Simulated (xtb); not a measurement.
# C3H6BN (SMILES CNC1=CB1): GFN2-xTB

We compute a geometry optimisation of C3H6BN. 

The calculation is run with xtb 6.7.1.

7 further runs of the same task are left out: 7 set aside as unsound or not needed.

## (1) The system as given

The species is C3H6BN (11 atoms), meant as a singlet with charge 0. SMILES: `CNC1=CB1`. The shape is that of a GFN2-xTB optimisation. This is one conformer, not always the lowest. The run starts from this shape.

Bond lengths: C1–N2 1.445 Å, N2–C3 1.331 Å, C3–C4 1.373 Å, C3–B5 1.494 Å, C4–B5 1.467 Å, C1–H6 1.088 Å, C1–H7 1.093 Å, C1–H8 1.094 Å, N2–H9 1.010 Å, C4–H10 1.071 Å, B5–H11 1.154 Å. Some angles: C1–N2–C3 122.2°, N2–C3–C4 139.7°, N2–C3–B5 159.0°, C4–C3–B5 61.4°, C3–C4–B5 63.4°, C3–B5–C4 55.2°, C1–N2–H9 117.6°, C3–N2–H9 120.0°, N2–C1–H6 109.6°, N2–C1–H7 110.5°.

## (2) A structure relaxation at GFN2-xTB

xcontrol reads:

```
$chrg 0
$spin 0
$end
```

coord reads:

```
$coord
     -1.862003842378      1.321277609077     -2.362497806485  c
      0.386071047261      0.016157158366     -1.527749085454  n
      0.779436437363     -0.568713077206      0.887264210034  c
      2.588471256467     -1.668628168045      2.385684746034  c
      0.281134555561     -0.807347692224      3.656563359367  b
     -1.784997502799      1.596157171165     -4.398356452328  h
     -3.550398545686      0.222553045697     -1.904182529479  h
     -2.031361097666      3.169127402781     -1.450043547209  h
      1.747184083045     -0.317417297153     -2.822721706876  h
      4.428421994971     -2.473934956054      2.130382746597  h
     -0.981939488878     -0.489212299143      5.405656065798  h
$end
```

On the command line:

```console
$ xtb coord --opt vtight --input xcontrol --gfn 2 | tee run.log
```

Standard output:

```text
* xtb version 6.7.1
[...]
          :  # basis functions                  26          :
[...]
          :  # electrons                        26          :
[...]
          :  Hamiltonian                  GFN2-xTB          :
[...]
          :  net charge                          0          :
          :  unpaired electrons                  0          :
[...]
   *** convergence criteria satisfied after 12 iterations ***
[...]
   *** GEOMETRY OPTIMIZATION CONVERGED AFTER 39 ITERATIONS ***
[...]
   *** convergence criteria satisfied after 3 iterations ***
[...]
         ::                     SUMMARY                     ::
         :::::::::::::::::::::::::::::::::::::::::::::::::::::
         :: total energy             -13.561063107915 Eh    ::
         :: gradient norm              0.000083452109 Eh/a0 ::
         :: HOMO-LUMO gap              5.194930287770 eV    ::
         ::.................................................::
         :: SCC energy               -13.786585863576 Eh    ::
         :: -> isotropic ES            0.028556171978 Eh    ::
         :: -> anisotropic ES          0.005329173419 Eh    ::
         :: -> anisotropic XC          0.008941965091 Eh    ::
         :: -> dispersion             -0.005176594941 Eh    ::
         :: repulsion energy           0.225522755661 Eh    ::
         :: add. restraining           0.000000000000 Eh    ::
         :: total charge              -0.000000000000 e     ::
         :::::::::::::::::::::::::::::::::::::::::::::::::::::
[...]
        13        2.0000           -0.3523377              -9.5876 (HOMO)
        14                         -0.1614275              -4.3927 (LUMO)
[...]
     #   Z          covCN         q      C6AA      α(0)
     1   6 c        3.690    -0.042    21.513     6.638
     2   7 n        2.679    -0.147    24.193     7.305
     3   6 c        2.806    -0.012    28.300     8.715
     4   6 c        2.814    -0.145    31.708     9.226
     5   5 b        2.755     0.154    19.006     7.295
     6   1 h        0.924     0.036     2.506     2.476
     7   1 h        0.925     0.062     2.172     2.305
     8   1 h        0.924     0.036     2.508     2.476
     9   1 h        0.860     0.140     1.469     1.898
    10   1 h        0.926     0.002     3.028     2.721
    11   1 h        0.944    -0.084     5.016     3.501
[...]
molecular dipole:
                 x           y           z       tot (Debye)
 q only:       -0.318       0.304      -0.609
   full:       -0.081       0.322      -1.036       2.765
molecular quadrupole (traceless):
[...]
          | TOTAL ENERGY              -13.561063107915 Eh   |
          | GRADIENT NORM               0.000083452109 Eh/α |
          | HOMO-LUMO GAP               5.194930287770 eV   |
           -------------------------------------------------
[...]
```

Standard error:

```text
normal termination of xtb
```

Run time: 0.26 s. Hardware: 1 thread of Intel Xeon at 2.70GHz, shared host.

Steps, from the record of the run:

| step | energy from the first frame kept (eV) |
| --- | --- |
| 0 | 0.0000 |
| 2 | -0.0002 |
| 4 | -0.0008 |
| 6 | 0.0003 |
| 8 | -0.0053 |
| 10 | -0.0089 |
| 12 | -0.0132 |
| 14 | -0.0174 |
| 16 | -0.0213 |
| 18 | -0.0259 |
| 20 | -0.0291 |
| 22 | -0.0333 |
| 24 | -0.0346 |
| 26 | -0.0361 |
| 28 | -0.0375 |
| 30 | -0.0385 |
| 32 | -0.0387 |
| 34 | -0.0388 |
| 36 | -0.0388 |
| 38 | -0.0388 |

After the run. Bond lengths: C1–N2 1.441 Å, N2–C3 1.330 Å, C3–C4 1.373 Å, C3–B5 1.495 Å, C4–B5 1.466 Å, C1–H6 1.095 Å, C1–H7 1.088 Å, C1–H8 1.095 Å, N2–H9 1.011 Å, C4–H10 1.072 Å, B5–H11 1.154 Å. Some angles: C1–N2–C3 123.2°, N2–C3–C4 139.8°, N2–C3–B5 158.9°, C4–C3–B5 61.3°, C3–C4–B5 63.4°, C3–B5–C4 55.3°, C1–N2–H9 116.6°, C3–N2–H9 120.2°, N2–C1–H6 111.1°, N2–C1–H7 108.5°.

## (3) Summary of results

Level: GFN2-xTB.

```
                      quantity          value
       total energy at the end   -13.56106 Eh
                 dipole moment         2.77 D
                   HOMO energy       -9.59 eV
                   LUMO energy       -4.39 eV
                 HOMO–LUMO gap        5.19 eV
             dispersion energy  -13.59 kJ/mol
mean polarisability (D4 model)     54.6 bohr³
```

At the final geometry: Bond lengths: C1–N2 1.441 Å, N2–C3 1.330 Å, C3–C4 1.373 Å, C3–B5 1.495 Å, C4–B5 1.466 Å, C1–H6 1.095 Å, C1–H7 1.088 Å, C1–H8 1.095 Å, N2–H9 1.011 Å, C4–H10 1.072 Å, B5–H11 1.154 Å. Some angles: C1–N2–C3 123.2°, N2–C3–C4 139.8°, N2–C3–B5 158.9°, C4–C3–B5 61.3°, C3–C4–B5 63.4°, C3–B5–C4 55.3°, C1–N2–H9 116.6°, C3–N2–H9 120.2°, N2–C1–H6 111.1°, N2–C1–H7 108.5°. The optimisation took 39 steps and changed the energy by -0.039 eV. Mulliken charges run from -0.15 on N2 to +0.15 on B5.
